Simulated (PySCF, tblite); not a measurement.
# C₆H₉BN₂: geometry, infrared bands and NMR shifts

What infrared bands and NMR shifts should C₆H₉BN₂ (`C=CCCC#[N+][BH2-]C#N`) show?

Programs: tblite 0.8.0 and PySCF 2.14.0, with density-fitted response routines of our own. Each step states its level of theory. These are calculated values for one molecule in the gas phase, unless marked as measured. Atoms are numbered from 0 throughout.

## Step 1: Starting geometry

18 atoms, charge 0, multiplicity 1; geometry from: force field or distance geometry start.

Bonds of the start (Å): C0–C1 1.34, C1–C2 1.49, C2–C3 1.52, C3–C4 1.47, C4–N5 1.16, N5–B6 1.48, B6–C7 1.54, C7–N8 1.15, C0–H9 1.07, C0–H10 1.09, C1–H11 1.09, C2–H12 1.11, C2–H13 1.11, C3–H14 1.12, C3–H15 1.11, B6–H16 1.19, B6–H17 1.19.

## Step 2: Geometry optimisation with GFN2-xTB

Job settings and geometry (Å):

```
{"job": {"kind": "relax", "xc": "GFN2-xTB", "basis": "xTB"}, "charge": 0, "multiplicity": 1}
C      3.393300    -0.438000    -0.923500
C      2.748800     0.489800    -0.197200
C      1.265200     0.618300    -0.201400
C      0.583900    -0.547700     0.498900
C     -0.872600    -0.383400     0.523400
N     -2.025400    -0.243900     0.519000
B     -3.494600    -0.061400     0.524700
C     -3.854900     1.242500    -0.212500
N     -4.130000     2.210300    -0.774000
H      4.463500    -0.500200    -0.895300
H      2.827300    -1.126600    -1.553500
H      3.335400     1.170700     0.416300
H      0.896100     0.690900    -1.247100
H      0.986700     1.567000     0.309900
H      0.939400    -0.609400     1.559400
H      0.821500    -1.506200     0.000300
H     -4.008800    -0.987500    -0.012300
H     -3.883500    -0.005500     1.653100
```

Launch:

```
OMP_NUM_THREADS=1 python probes_run.py task.json out
```

One launch serves the whole session: the jobs run in the order shown.

**Question.** This job is followed by: GFN2-xTB harmonic vibrations, gas phase; GIAO PBE0/pcSseg-1 NMR shielding, non-relativistic, gas phase. Predict these results of the whole session: strongest single infrared mode (GFN2-xTB); zero-point energy (GFN2-xTB); 13C shifts against TMS (PBE0/pcSseg-1); 1H shifts against TMS (PBE0/pcSseg-1, means over atoms taken as alike); 15N shifts against NH3 (PBE0/pcSseg-1); 11B shifts against BF3·OEt2 (PBE0/pcSseg-1).

**Answer**, as computed:

| quantity | value |
| --- | --- |
| strongest single infrared mode (GFN2-xTB) | 2353 cm⁻¹, 215 km/mol |
| zero-point energy (GFN2-xTB) | 85.6 kcal/mol |
| 13C shifts against TMS (PBE0/pcSseg-1) | 142.1, 132.9, 128.0, 121.6, 36.0, 19.0 ppm |
| 1H shifts against TMS (PBE0/pcSseg-1, means over atoms taken as alike) | 5.99, 5.78, 5.64, 2.76, 2.56, 2.33 ppm |
| 15N shifts against NH3 (PBE0/pcSseg-1) | 329.5, 223.2 ppm |
| 11B shifts against BF3·OEt2 (PBE0/pcSseg-1) | -42.1 ppm |

**Reading.** The optimisation took 81 steps and gained 0.188 eV; among the close pairs (by a distance rule), C3–C4 changed most, from 1.466 to 1.431 Å. All 48 modes are real, so the xTB geometry is a minimum. The strongest single mode, at 2353 cm⁻¹, moves mainly C7 and N8. Unscaled tight-binding wavenumbers are off by several per cent, some by more. Its intensities can rank the bands wrongly. The most deshielded carbon is C1 (alkene CH), at 142.1 ppm: as expected for a trigonal carbon in a double bond. H11 (hydrogen on an alkene CH) lies farthest downfield among hydrogen, at 5.99 ppm; attached to an sp2 carbon and in the plane of the double bond. At PBE0/pcSseg-1: The widest tensor belongs to N8: span 527 ppm, with a paramagnetic part of -402 ppm.

Wall times with 18 atoms in the input: PBE0/pcSseg-1 NMR shielding in PySCF, 53 s, on one thread of Arm Neoverse N1. The hosts were shared, so the times are rough.
